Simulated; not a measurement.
# TePb: a trial structure relaxed

Aim: relax TePb from this start, tungsten carbide type (P-6m2, No. 187), and see where it ends.

Method: DFT PBE, scalar-relativistic, plane waves, PAW.

**1. Starting point**

The structure is hexagonal, space group P-6m2 (No. 187). The conventional cell has a = 4.288 Å, b = 4.288 Å, c = 4.182 Å, α = 90.00°, β = 90.00°, γ = 120.00°. Around Te (site symmetry -6m2) lie 6 Pb at 3.24 Å. Around Pb (site symmetry -6m2) lie 6 Te at 3.24 Å.

As a file:

```xyz
2
Lattice="4.2877 0.0000 0.0000 -2.1439 3.7133 0.0000 0.0000 0.0000 4.1820" Properties=species:S:1:pos:R:3 pbc="T T T"
Te    0.0000    0.0000    0.0000
Pb    2.1439    1.2378    2.0910
```

**2. Quick check of gap, pressure and forces**

Input file input.yaml:

```yaml
crystal:
  lattice:
    - [4.2877184413, 0.0, 0.0]
    - [-2.1438592206, 3.7132730944, 0.0]
    - [0.0, 0.0, 4.1820201569]
  atoms:
    - { symbol: Te, position: [0.0, 0.0, 0.0] }
    - { symbol: Pb, position: [0.6666666667, 0.3333333333, 0.5] }
basis:
  ecutwfc: 420
kpoints:
  mp_grid: { grid: [6, 6, 4] }
hamiltonian:
  xc: pbe
scf:
  occupations: { method: gaussian, width: 0.1 }
  lower_state_search: "off"
output:
  forces: true
  stress: true
  eigenvalues: true
```

Launch:

```console
dft run input.yaml --threads 1 --pin off --max-ram 2560MiB --backend cpu --events-out ev --progress --plain --runs-dir out
```

Output, cut to the lines that bear on the results:

```text
Warning: RAYON_NUM_THREADS=1 ignored (pool sized by the plan → 1); use --threads N
[...]
Pseudopotentials: kind: paw
Pseudopotential: Te, paw, valence charge 16, recommended cutoff 420 eV (normal), Te.paw
Pseudopotential: Pb, paw, valence charge 14, recommended cutoff 420 eV (normal), Pb.paw
Functional definition: PBE
[...]
Crystal: 2 atoms, lattice volume = 66.584 Å³
Basis set: ecut = 420 eV, 1279 PW (Γ), exchange–correlation on 60×60×60 points (8 copies of the dense FFT grid, shifted against one another)
Bands: 19, of which v1, the nominal top of the filled ones, is band 15 counted from 1 (14 counted from 0)
Symmetry: 12 space group operations
Space group: P-6m2 (ITA 187), of the structure as read, at distance tolerance 4.1e-5 Å
k-points: 21 of 144 (time reversal used)
[...]
SCF iter   1: F=—  HF=-18886.925678 eV  |F-HF|=—  |Δ(HF+E_count)|=         —  Δρ=1.32e-3  dr2=6.08e-4  ethr=1.77e-3  ⟨swp⟩=6.1  Hψ=2029  notcnv=0
[...]
SCF iter   6: F=-18886.925180 eV  HF=-18886.925180 eV  |F-HF|=1.64e-10  |Δ(HF+E_count)|=   6.64e-8  Δρ=1.87e-6  dr2=2.62e-9  ethr=2.75e-10  ⟨swp⟩=4.1  Hψ=1982  notcnv=0
[...]
SCF converged after 6 iterations
Free energy (F): -18886.925180 eV
[...]
E sigma→0 (E₀):  -18886.922352 eV
Entropy (-TS):   -0.005656 eV (-2.828 meV/atom)
Fermi energy:    8.992928 eV
[...]
--- Forces (eV/Å), atoms counted from 1 ---
  atom   1  Te    -0.00000000     0.00000000     0.00000000
  atom   2  Pb     0.00000000    -0.00000000     0.00000000
[...]
--- Stress (GPa, compression-positive) ---
        2.632249      -0.000000       0.000000
       -0.000000       2.632249       0.000000
        0.000000       0.000000       2.691365
  P = ⅓ Tr σ = 2.6520 GPa (26.520 kbar)
--- Band table (eV; the first three rows and the last of 21) ---
  k-point 0: bands = ["-27.2445", "-27.2383", "-27.2383", "-27.2165", "-27.2165", "-7.9003", "-7.9003", "-7.8809", "-7.8402", "-7.8402", "-3.1957", "2.9914", "6.7440", "8.0012", "8.0012", "11.9184", "11.9184", "13.1217", "15.0009"]
[...]
```

Run time: 3.1 s. Hardware: 1 thread of Intel Xeon Platinum 8259CL at 2.50GHz (Skylake/Cascade Lake), shared host; peak memory 0.4 GiB.

The probe gives pressure 2.7 GPa, largest force 0.00 eV/Å, gap on this mesh none (metal). The gap decides the next run's mesh: 18×18×14 points.

**3. Full relaxation**

Changes to input.yaml since step 2:

```diff
@@ -11,3 +11,3 @@
 kpoints:
-  mp_grid: { grid: [6, 6, 4] }
+  mp_grid: { grid: [18, 18, 14] }
 hamiltonian:
@@ -16,3 +16,2 @@
   occupations: { method: gaussian, width: 0.1 }
-  lower_state_search: "off"
 output:
@@ -21 +20,6 @@
   eigenvalues: true
+relax:
+  adjacent_minimum: "off"
+  f_tol: 0.01
+  max_steps: 80
+  cell: { stress_tol: 0.05 }
```

Launch:

```console
dft run input.yaml --threads 1 --pin off --max-ram 2560MiB --backend cpu --events-out ev --progress --plain --runs-dir out
```

Output:

```text
Warning: RAYON_NUM_THREADS=1 ignored (pool sized by the plan → 1); use --threads N
Engine: dft, x86_64-unknown-linux-gnu
Pseudopotentials: kind: paw
Pseudopotential: Te, paw, valence charge 16, recommended cutoff 420 eV (normal), Te.paw
Pseudopotential: Pb, paw, valence charge 14, recommended cutoff 420 eV (normal), Pb.paw
Functional definition: PBE
  parameter kappa = 0.804
  parameter beta = 0.06672455060314922
  exchange = pbe_x(kappa = kappa, mu = beta*pi^2/3)
  correlation = pbe_c(beta = beta)
Crystal: 2 atoms, lattice volume = 66.584 Å³
Basis set: ecut = 420 eV, 1279 PW (Γ), exchange–correlation on 60×60×60 points (8 copies of the dense FFT grid, shifted against one another)
Bands: 19, of which v1, the nominal top of the filled ones, is band 15 counted from 1 (14 counted from 0)
Symmetry: 12 space group operations
Space group: P-6m2 (ITA 187), of the structure as read, at distance tolerance 4.1e-5 Å
k-points: 296 of 4536 (time reversal used)
Non-local potential: Te, projectors of the file, l = 0: 2, l = 1: 2, l = 2: 2, l = 3: 2
Non-local potential: Pb, projectors of the file, l = 0: 2, l = 1: 2, l = 2: 2, l = 3: 2
PAW form: soft (Blöchl's): semilocal exchange-correlation on the pseudo side does not see the compensation charge
PAW one-centre angular grid: Te, 590 points (default); XC on 64 Gauss nodes
PAW one-centre angular grid: Pb, 590 points (default); XC on 64 Gauss nodes
Initial density: superposition of atomic densities (neutral atoms: chi_scale 0, normalization atom), corrected by the library's trained network
Initial wavefunctions: pseudopotential atomic-orbital guess
Functional: x = pbe(κ = 0.804, μ = 0.2195149727645171), c = pbe(β = 0.06672455060314922)
SCF iter   1: F=—  HF=-18886.904983 eV  |F-HF|=—  |Δ(HF+E_count)|=         —  Δρ=1.27e-3  dr2=7.07e-4  ethr=1.77e-3  ⟨swp⟩=6.2  Hψ=28538  notcnv=0
preconditioner: auto → Kerker (q_TF=auto, 2.389 Å⁻¹)  [metal: Δε(μ)=0.015 eV  Ē_g=14.744 eV  σ=0.100 eV  W_gap=0.08  n_scr=20 (ndim 8)  ℏωp=20.4 eV  f_vac=0.017  D(μ)=0.71/eV (n_scr^D=0)]
SCF iter   2: F=—  HF=-18886.903876 eV  |F-HF|=—  |Δ(HF+E_count)|=   1.11e-3  Δρ=8.04e-4  dr2=3.07e-4  ethr=2.36e-6  ⟨swp⟩=2.5  Hψ=12785  notcnv=0
SCF iter   3: F=—  HF=-18886.904395 eV  |F-HF|=—  |Δ(HF+E_count)|=   5.19e-4  Δρ=2.62e-4  dr2=3.71e-5  ethr=1.02e-6  ⟨swp⟩=2.1  Hψ=8649  notcnv=0
SCF iter   4: F=—  HF=-18886.904422 eV  |F-HF|=—  |Δ(HF+E_count)|=   2.62e-5  Δρ=1.20e-4  dr2=1.02e-5  ethr=1.24e-7  ⟨swp⟩=2.4  Hψ=8120  notcnv=0
SCF iter   5: F=—  HF=-18886.904419 eV  |F-HF|=—  |Δ(HF+E_count)|=   2.66e-6  Δρ=2.56e-5  dr2=6.87e-7  ethr=3.39e-8  ⟨swp⟩=2.0  Hψ=10058  notcnv=0
SCF iter   6: F=—  HF=-18886.904420 eV  |F-HF|=—  |Δ(HF+E_count)|=   6.97e-7  Δρ=1.52e-5  dr2=1.73e-7  ethr=2.29e-9  ⟨swp⟩=2.3  Hψ=8960  notcnv=0
SCF iter   7: F=-18886.904420 eV  HF=-18886.904420 eV  |F-HF|=5.50e-8  |Δ(HF+E_count)|=   3.23e-8  Δρ=9.19e-6  dr2=6.19e-8  ethr=3.33e-10  ⟨swp⟩=5.9  Hψ=25759  notcnv=0
SCF 1 converged in 7 iterations: F = -18886.904420 eV  dr2 = 6.19e-8
relax step   1: F+E_penalty+E_count = -18886.90441965 eV  Δ(F+E_penalty+E_count) = +0.000e0 eV  max|allowed force component| = 1.966e-17 eV/Å  Δτ_max = 0.0000 Å  P = +2.825 GPa  Ω = 66.584 Å³  (7 SCF iters, dr2 threshold 1.00e-7 eV, accepted)
Crystal: 2 atoms, lattice volume = 72.487 Å³
Basis set: ecut = 420 eV, 1425 PW (Γ), exchange–correlation on 60×60×60 points (8 copies of the dense FFT grid, shifted against one another)
Initial density: handed on by an earlier stage of this run
Initial wavefunctions: those handed on with the density
iter 1 solved again at ethr=6.85e-6 eV; its pass at ethr=3.10e-3 eV (dr2=2.05e-3 eV) is discarded
SCF iter   1: F=—  HF=-18886.947418 eV  |F-HF|=—  |Δ(HF+E_count)|=         —  Δρ=1.29e-3  dr2=1.76e-3  ethr=6.85e-6  ⟨swp⟩=3.5  Hψ=42576  notcnv=0
preconditioner: auto → Resta (q_TF=auto, 2.355 Å⁻¹)  ε∞=2.8  [insulator: Δε(μ)=0.101 eV  Ē_g=14.507 eV  σ=0.100 eV  W_gap=0.50  n_scr=20 (ndim 8)  ℏωp=19.5 eV  f_vac=0.046  D(μ)=0.58/eV (n_scr^D=0)  ε∞_Penn≈2.8]
SCF iter   2: F=—  HF=-18886.947351 eV  |F-HF|=—  |Δ(HF+E_count)|=   6.69e-5  Δρ=6.77e-4  dr2=4.38e-4  ethr=5.87e-6  ⟨swp⟩=1.1  Hψ=5652  notcnv=0
preconditioner: auto → Kerker (q_TF=auto, 2.355 Å⁻¹)  [metal: Δε(μ)=0.089 eV  Ē_g=14.507 eV  σ=0.100 eV  W_gap=0.45  n_scr=20 (ndim 8)  ℏωp=19.5 eV  f_vac=0.045  D(μ)=0.59/eV (n_scr^D=0)]
SCF iter   3: F=—  HF=-18886.947460 eV  |F-HF|=—  |Δ(HF+E_count)|=   1.09e-4  Δρ=2.42e-4  dr2=7.98e-5  ethr=1.46e-6  ⟨swp⟩=2.1  Hψ=6474  notcnv=0
SCF iter   4: F=—  HF=-18886.947490 eV  |F-HF|=—  |Δ(HF+E_count)|=   2.95e-5  Δρ=8.07e-5  dr2=1.07e-5  ethr=2.66e-7  ⟨swp⟩=2.0  Hψ=6851  notcnv=0
SCF iter   5: F=—  HF=-18886.947495 eV  |F-HF|=—  |Δ(HF+E_count)|=   4.95e-6  Δρ=3.38e-5  dr2=1.71e-6  ethr=3.56e-8  ⟨swp⟩=2.4  Hψ=7807  notcnv=0
SCF iter   6: F=—  HF=-18886.947497 eV  |F-HF|=—  |Δ(HF+E_count)|=   1.78e-6  Δρ=1.21e-5  dr2=2.17e-7  ethr=5.71e-9  ⟨swp⟩=2.0  Hψ=7014  notcnv=0
SCF iter   7: F=-18886.947497 eV  HF=-18886.947497 eV  |F-HF|=2.58e-9  |Δ(HF+E_count)|=   1.58e-7  Δρ=2.95e-6  dr2=8.13e-9  ethr=6.67e-10  ⟨swp⟩=6.4  Hψ=25356  notcnv=0
SCF 2 converged in 7 iterations: F = -18886.947497 eV  dr2 = 8.13e-9
relax step   2: F+E_penalty+E_count = -18886.94749676 eV  Δ(F+E_penalty+E_count) = -4.308e-2 eV  max|allowed force component| = 8.095e-18 eV/Å  Δτ_max = 0.0000 Å  P = -0.393 GPa  Ω = 72.487 Å³  energy of the carried Pulay correction = -7.738e-4 eV  (7 SCF iters, dr2 threshold 2.00e-7 eV, accepted)
Crystal: 2 atoms, lattice volume = 72.130 Å³
Basis set: ecut = 420 eV, 1413 PW (Γ), exchange–correlation on 60×60×60 points (8 copies of the dense FFT grid, shifted against one another)
iter 1 solved again at ethr=6.53e-7 eV; its pass at ethr=3.10e-3 eV (dr2=1.96e-4 eV) is discarded
SCF iter   1: F=—  HF=-18886.950659 eV  |F-HF|=—  |Δ(HF+E_count)|=         —  Δρ=3.57e-4  dr2=2.16e-4  ethr=6.53e-7  ⟨swp⟩=2.9  Hψ=37868  notcnv=0
preconditioner: auto → Kerker (q_TF=auto, 2.357 Å⁻¹)  [metal: Δε(μ)=0.033 eV  Ē_g=14.528 eV  σ=0.100 eV  W_gap=0.18  n_scr=20 (ndim 8)  ℏωp=19.6 eV  f_vac=0.043  D(μ)=0.58/eV (n_scr^D=0)]
SCF iter   2: F=—  HF=-18886.950626 eV  |F-HF|=—  |Δ(HF+E_count)|=   3.25e-5  Δρ=2.44e-4  dr2=1.19e-4  ethr=6.53e-7  ⟨swp⟩=1.0  Hψ=5624  notcnv=0
SCF iter   3: F=—  HF=-18886.950593 eV  |F-HF|=—  |Δ(HF+E_count)|=   3.30e-5  Δρ=6.98e-5  dr2=9.05e-6  ethr=3.96e-7  ⟨swp⟩=2.0  Hψ=7057  notcnv=0
SCF iter   4: F=—  HF=-18886.950593 eV  |F-HF|=—  |Δ(HF+E_count)|=   1.15e-7  Δρ=1.86e-5  dr2=5.35e-7  ethr=3.02e-8  ⟨swp⟩=2.0  Hψ=6903  notcnv=0
SCF iter   5: F=-18886.950594 eV  HF=-18886.950593 eV  |F-HF|=6.77e-8  |Δ(HF+E_count)|=   3.12e-7  Δρ=6.08e-6  dr2=4.69e-8  ethr=6.67e-10  ⟨swp⟩=6.9  Hψ=27905  notcnv=0
SCF 3 converged in 5 iterations: F = -18886.950594 eV  dr2 = 4.69e-8
relax step   3: F+E_penalty+E_count = -18886.95059355 eV  Δ(F+E_penalty+E_count) = -3.097e-3 eV  max|allowed force component| = 3.065e-17 eV/Å  Δτ_max = 0.0000 Å  P = -0.062 GPa  Ω = 72.130 Å³  energy of the carried Pulay correction = -7.307e-4 eV  (5 SCF iters, dr2 threshold 2.00e-7 eV, accepted)
Crystal: 2 atoms, lattice volume = 72.067 Å³
Basis set: ecut = 420 eV, 1411 PW (Γ), exchange–correlation on 60×60×60 points (8 copies of the dense FFT grid, shifted against one another)
iter 1 solved again at ethr=7.40e-8 eV; its pass at ethr=3.10e-3 eV (dr2=2.22e-5 eV) is discarded
SCF iter   1: F=—  HF=-18886.950692 eV  |F-HF|=—  |Δ(HF+E_count)|=         —  Δρ=7.53e-5  dr2=9.90e-6  ethr=7.40e-8  ⟨swp⟩=3.0  Hψ=35370  notcnv=0
preconditioner: auto → Kerker (q_TF=auto, 2.358 Å⁻¹)  [metal: Δε(μ)=0.018 eV  Ē_g=14.530 eV  σ=0.100 eV  W_gap=0.10  n_scr=20 (ndim 8)  ℏωp=19.6 eV  f_vac=0.045  D(μ)=0.57/eV (n_scr^D=0)]
SCF iter   2: F=—  HF=-18886.950691 eV  |F-HF|=—  |Δ(HF+E_count)|=   1.07e-6  Δρ=5.12e-5  dr2=5.40e-6  ethr=3.30e-8  ⟨swp⟩=1.0  Hψ=5624  notcnv=0
SCF iter   3: F=—  HF=-18886.950690 eV  |F-HF|=—  |Δ(HF+E_count)|=   1.47e-6  Δρ=1.51e-5  dr2=2.87e-7  ethr=1.80e-8  ⟨swp⟩=2.0  Hψ=7071  notcnv=0
SCF iter   4: F=-18886.950690 eV  HF=-18886.950690 eV  |F-HF|=1.18e-8  |Δ(HF+E_count)|=   4.94e-8  Δρ=4.42e-6  dr2=2.07e-8  ethr=2.33e-10  ⟨swp⟩=6.3  Hψ=26040  notcnv=0
SCF 4 converged in 4 iterations: F = -18886.950690 eV  dr2 = 2.07e-8
relax step   4: F+E_penalty+E_count = -18886.95068964 eV  Δ(F+E_penalty+E_count) = -9.609e-5 eV  max|allowed force component| = 1.966e-17 eV/Å  Δτ_max = 0.0000 Å  P = +0.001 GPa  Ω = 72.067 Å³  energy of the carried Pulay correction = -7.232e-4 eV  (4 SCF iters, dr2 threshold 6.99e-8 eV, accepted)
Initial wavefunctions: pseudopotential atomic-orbital guess (no wavefunctions were taken with the density)
iter 1 solved again at ethr=1.61e-7 eV; its pass at ethr=3.10e-3 eV (dr2=4.82e-5 eV) is discarded
SCF iter   1: F=—  HF=-18886.950310 eV  |F-HF|=—  |Δ(HF+E_count)|=         —  Δρ=2.92e-4  dr2=2.52e-6  ethr=1.61e-7  ⟨swp⟩=3.6  Hψ=44808  notcnv=0
preconditioner: auto → Kerker (q_TF=auto, 2.358 Å⁻¹)  [metal: Δε(μ)=0.020 eV  Ē_g=14.530 eV  σ=0.100 eV  W_gap=0.11  n_scr=20 (ndim 8)  ℏωp=19.6 eV  f_vac=0.045  D(μ)=0.57/eV (n_scr^D=0)]
SCF iter   2: F=—  HF=-18886.951111 eV  |F-HF|=—  |Δ(HF+E_count)|=   8.00e-4  Δρ=1.47e-4  dr2=5.71e-7  ethr=8.39e-9  ⟨swp⟩=2.7  Hψ=9978  notcnv=0
SCF iter   3: F=—  HF=-18886.951384 eV  |F-HF|=—  |Δ(HF+E_count)|=   2.73e-4  Δρ=1.74e-5  dr2=1.95e-8  ethr=1.90e-9  ⟨swp⟩=3.0  Hψ=10169  notcnv=0
SCF iter   4: F=—  HF=-18886.951387 eV  |F-HF|=—  |Δ(HF+E_count)|=   3.45e-6  Δρ=1.41e-6  dr2=1.69e-9  ethr=6.49e-11  ⟨swp⟩=2.0  Hψ=7047  notcnv=0
SCF iter   5: F=—  HF=-18886.951387 eV  |F-HF|=—  |Δ(HF+E_count)|=   1.33e-8  Δρ=4.31e-7  dr2=2.96e-10  ethr=5.62e-12  ⟨swp⟩=3.0  Hψ=10152  notcnv=0
SCF iter   6: F=—  HF=-18886.951387 eV  |F-HF|=—  |Δ(HF+E_count)|=  2.26e-10  Δρ=1.27e-7  dr2=2.56e-11  ethr=1.00e-12  ⟨swp⟩=2.0  Hψ=6968  notcnv=0
SCF iter   7: F=-18886.951387 eV  HF=-18886.951387 eV  |F-HF|=7.28e-12  |Δ(HF+E_count)|=  2.91e-11  Δρ=4.40e-8  dr2=1.56e-12  ethr=1.00e-12  ⟨swp⟩=7.3  Hψ=29813  notcnv=0
SCF 5 converged in 7 iterations: F = -18886.951387 eV  dr2 = 1.56e-12
relax step   5: F+E_penalty+E_count = -18886.95138737 eV  Δ(F+E_penalty+E_count) = -6.977e-4 eV  max|allowed force component| = 3.527e-17 eV/Å  Δτ_max = 0.0000 Å  P = -0.001 GPa  Ω = 72.067 Å³  stress off target by 5.25e-3 GPa  SCF on the basis re-selected at this cell (its energy is not comparable with the rows above)  (7 SCF iters)
basis re-selected at this cell: Δ(F+E_penalty+E_count) = -6.977e-4 eV, ΔP = -0.002 GPa vs the last step (what re-selecting the basis moved, of the pressure what is left beyond the Pulay correction that the steps carried, after the strain that the cell walked since its last selection, with what the two solves' SCF thresholds leave and, on support functions, any second-order correction that the steps lacked; it is no measure of the basis error at this ecutwfc). This SCF's stress stands 5.25e-3 GPa from its target on what of the cell is left free (relax.cell.stress_tol is 5.00e-2 GPa) and its largest allowed force component is 3.53e-17 eV/Å (relax.f_tol is 1.00e-2 eV/Å): within both
SCF converged after 7 iterations
Free energy (F): -18886.951387 eV
Harris-Foulkes:  -18886.951387 eV  (|F-HF|=7.28e-12)
Internal energy: -18886.948513 eV  (E = F + TS)
E sigma→0 (E₀):  -18886.949950 eV
Entropy (-TS):   -0.002874 eV (-1.437 meV/atom)
Fermi energy:    7.876979 eV
--- Per-component energies (eV) ---
  E_band       = -339.759155
  E_kinetic    = 467.002403
  E_local      = -2504.952374  (includes V_loc(G=0)·N_el)
  E_nonlocal   = 39.595183
  E_hartree    = 1303.325458
  E_xc         = -344.877833
  E_vxc        = -236.153555  (∫ρ·V_xc dr)
  E_paw        = -15066.255614  (= ΣΔE_a)
  E_vpaw       = -711.901593  (= ΣTr[D̂ρ^β])
  E_aug_tail   = -0.000143  (compensation charges beyond the density's cutoff)
  E_ewald      = -2780.785592
  E_smearing   = -0.002874  (= −TS)
  E_closure    = 0.000000  (closes the sum)
  Σ components = -18886.951387   (vs F -18886.951387, Δ=0.00e0)
--- Forces (eV/Å), atoms counted from 1 ---
  atom   1  Te    -0.00000000    -0.00000000     0.00000000
  atom   2  Pb     0.00000000    -0.00000000     0.00000000
  max |Σ_I F_I| component: 5.90e-17 eV/Å
--- Stress (GPa, compression-positive) ---
       -0.004072      -0.000000       0.000000
        0.000000      -0.004072       0.000000
        0.000000       0.000000       0.005248
  P = ⅓ Tr σ = -0.0010 GPa (-0.010 kbar)
--- Band table (eV; the first three rows and the last of 296) ---
  k-point 0: bands = ["-28.1667", "-28.1654", "-28.1654", "-28.1580", "-28.1580", "-8.9849", "-8.9849", "-8.9677", "-8.9332", "-8.9332", "-3.8068", "1.6994", "6.1672", "6.8438", "6.8438", "10.5962", "10.5962", "12.1998", "13.5319"]
  k-point 1: bands = ["-28.1666", "-28.1654", "-28.1654", "-28.1580", "-28.1580", "-8.9847", "-8.9847", "-8.9654", "-8.9340", "-8.9340", "-3.7699", "1.5806", "6.2176", "6.8756", "6.8756", "10.6015", "10.6015", "12.3190", "13.2554"]
  k-point 2: bands = ["-28.1663", "-28.1655", "-28.1655", "-28.1580", "-28.1580", "-8.9842", "-8.9842", "-8.9589", "-8.9364", "-8.9364", "-3.6603", "1.2546", "6.3626", "6.9682", "6.9682", "10.6118", "10.6118", "12.2016", "13.2544"]
  k-point 295: bands = ["-28.1662", "-28.1661", "-28.1640", "-28.1574", "-28.1574", "-8.9811", "-8.9728", "-8.9662", "-8.9630", "-8.9046", "-1.9127", "0.3689", "4.2577", "4.4332", "6.0563", "7.4425", "12.4012", "13.3744", "15.4029"]
--- Relaxed structure (4 steps of the walk, 4 accepted, 1 SCFs on fresh bases) ---
  F+E_penalty+E_count = -18886.95138737 eV   max|allowed force component| = 3.527e-17 eV/Å   (the final SCF, on the basis selected at the relaxed cell)
  cell:  # Å, volume = 72.0673 Å³
    - [4.4585622746249465, -3.001785364963215e-11, 0.0]
    - [-2.229281137286477, 3.8612281941951427, 0.0]
    - [0.0, 0.0, 4.1861819493309405]
  atoms:
    - { symbol: Te, position: [-2.7755575615628914e-17, 7.779915032230924e-34, 0.0] }
    - { symbol: Pb, position: [0.6666666666666667, 0.3333333333333334, 0.5] }
```

It took 5.4 min on 1 thread of Intel Xeon Platinum 8259CL at 2.50GHz (Skylake/Cascade Lake), shared host; peak memory 0.79 GiB.

The steps of the relaxation:

| step | energy from step 1 (eV/cell) | largest force component (eV/Å) | pressure (GPa) | volume (Å³) |
| --- | --- | --- | --- | --- |
| 1 | 0.0000 | 0.0000 | 2.82 | 66.58 |
| 2 | -0.0431 | 0.0000 | -0.39 | 72.49 |
| 3 | -0.0462 | 0.0000 | -0.06 | 72.13 |
| 4 | -0.0463 | 0.0000 | 0.00 | 72.07 |
| 5 | -0.0470 | 0.0000 | 0.00 | 72.07 |

Step 1 is the start. Step 5 repeats the geometry before it on a plane-wave basis chosen anew for that cell, so its energy need not be comparable with the rows above.

|  | before | after | change |
| --- | --- | --- | --- |
| a (Å) | 4.288 | 4.459 | +4.0 % |
| b (Å) | 4.288 | 4.459 | +4.0 % |
| c (Å) | 4.182 | 4.186 | +0.1 % |
| volume (Å³/atom) | 33.29 | 36.03 | +8.2 % |
| shortest distance (Å) | 3.240 | 3.318 | +2.4 % |
| space group (0.01 Å) | P-6m2 | P-6m2 | same |

The run keeps the 12 symmetry operations of the start, so it could not have lowered the symmetry.

**4. Relaxation repeated**

Changes to input.yaml since step 3:

```diff
@@ -2,5 +2,5 @@
   lattice:
-    - [4.2877184413, 0.0, 0.0]
-    - [-2.1438592206, 3.7132730944, 0.0]
-    - [0.0, 0.0, 4.1820201569]
+    - [4.4585622746, 0.0, 0.0]
+    - [-2.2292811373, 3.8612281942, 0.0]
+    - [0.0, 0.0, 4.1861819493]
   atoms:
@@ -11,3 +11,3 @@
 kpoints:
-  mp_grid: { grid: [18, 18, 14] }
+  mp_grid: { grid: [12, 12, 14] }
 hamiltonian:
```

Launch:

```console
dft run input.yaml --threads 1 --pin off --max-ram 2560MiB --backend cpu --events-out ev --progress --plain --runs-dir out
```

Output, cut to the lines that bear on the results:

```text
Warning: RAYON_NUM_THREADS=1 ignored (pool sized by the plan → 1); use --threads N
[...]
Pseudopotentials: kind: paw
Pseudopotential: Te, paw, valence charge 16, recommended cutoff 420 eV (normal), Te.paw
Pseudopotential: Pb, paw, valence charge 14, recommended cutoff 420 eV (normal), Pb.paw
Functional definition: PBE
[...]
Crystal: 2 atoms, lattice volume = 72.067 Å³
Basis set: ecut = 420 eV, 1411 PW (Γ), exchange–correlation on 60×60×60 points (8 copies of the dense FFT grid, shifted against one another)
Bands: 19, of which v1, the nominal top of the filled ones, is band 15 counted from 1 (14 counted from 0)
Symmetry: 12 space group operations
Space group: P-6m2 (ITA 187), of the structure as read, at distance tolerance 4.2e-5 Å
k-points: 152 of 2016 (time reversal used)
[...]
  atom   2  Pb     0.00000000     0.00000000    -0.00000000
[...]
--- Stress (GPa, compression-positive) ---
        0.000811      -0.000000       0.000000
       -0.000000       0.000811       0.000000
        0.000000       0.000000       0.014558
  P = ⅓ Tr σ = 0.0054 GPa (0.054 kbar)
--- Band table (eV; the first three rows and the last of 152) ---
  k-point 0: bands = ["-28.1652", "-28.1639", "-28.1639", "-28.1566", "-28.1566", "-8.9856", "-8.9856", "-8.9681", "-8.9336", "-8.9336", "-3.8063", "1.6995", "6.1677", "6.8444", "6.8444", "10.5961", "10.5961", "12.2001", "13.5322"]
[...]
--- Relaxed structure (1 steps of the walk, 1 accepted, 1 SCFs on fresh bases) ---
  F+E_penalty+E_count = -18886.95122123 eV   max|allowed force component| = 4.684e-17 eV/Å   (the final SCF, on the basis selected at the relaxed cell)
  cell:  # Å, volume = 72.0673 Å³
    - [4.458562274623943, 0.0, 0.0]
    - [-2.2292811373119714, 3.861228194179265, 0.0]
    - [0.0, 0.0, 4.1861819493]
  atoms:
    - { symbol: Te, position: [-2.775557561562891e-17, 0.0, 0.0] }
    - { symbol: Pb, position: [0.6666666666666666, 0.3333333333333333, 0.5] }
```

Run time: 69 s. Hardware: 1 thread of Intel Xeon Platinum 8259CL at 2.50GHz (Skylake/Cascade Lake), shared host; peak memory 0.58 GiB.

The steps of the relaxation:

```csv
step,energy from step 1 (eV/cell),largest force component (eV/Å),pressure (GPa),volume (Å³)
1,0.0000,0.0000,0.01,72.07
2,0.0000,0.0000,0.01,72.07
```

Step 1 is the start. Step 2 repeats the geometry before it on a plane-wave basis chosen anew for that cell, so its energy need not be comparable with the rows above.

|  | before | after | change |
| --- | --- | --- | --- |
| a (Å) | 4.459 | 4.459 | 0.0 % |
| b (Å) | 4.459 | 4.459 | 0.0 % |
| c (Å) | 4.186 | 4.186 | 0.0 % |
| volume (Å³/atom) | 36.03 | 36.03 | 0.0 % |
| shortest distance (Å) | 3.318 | 3.318 | 0.0 % |
| space group (0.01 Å) | P-6m2 | P-6m2 | same |

The run keeps the 12 symmetry operations of the start, so it could not have lowered the symmetry.

[end of part 1 of 2]
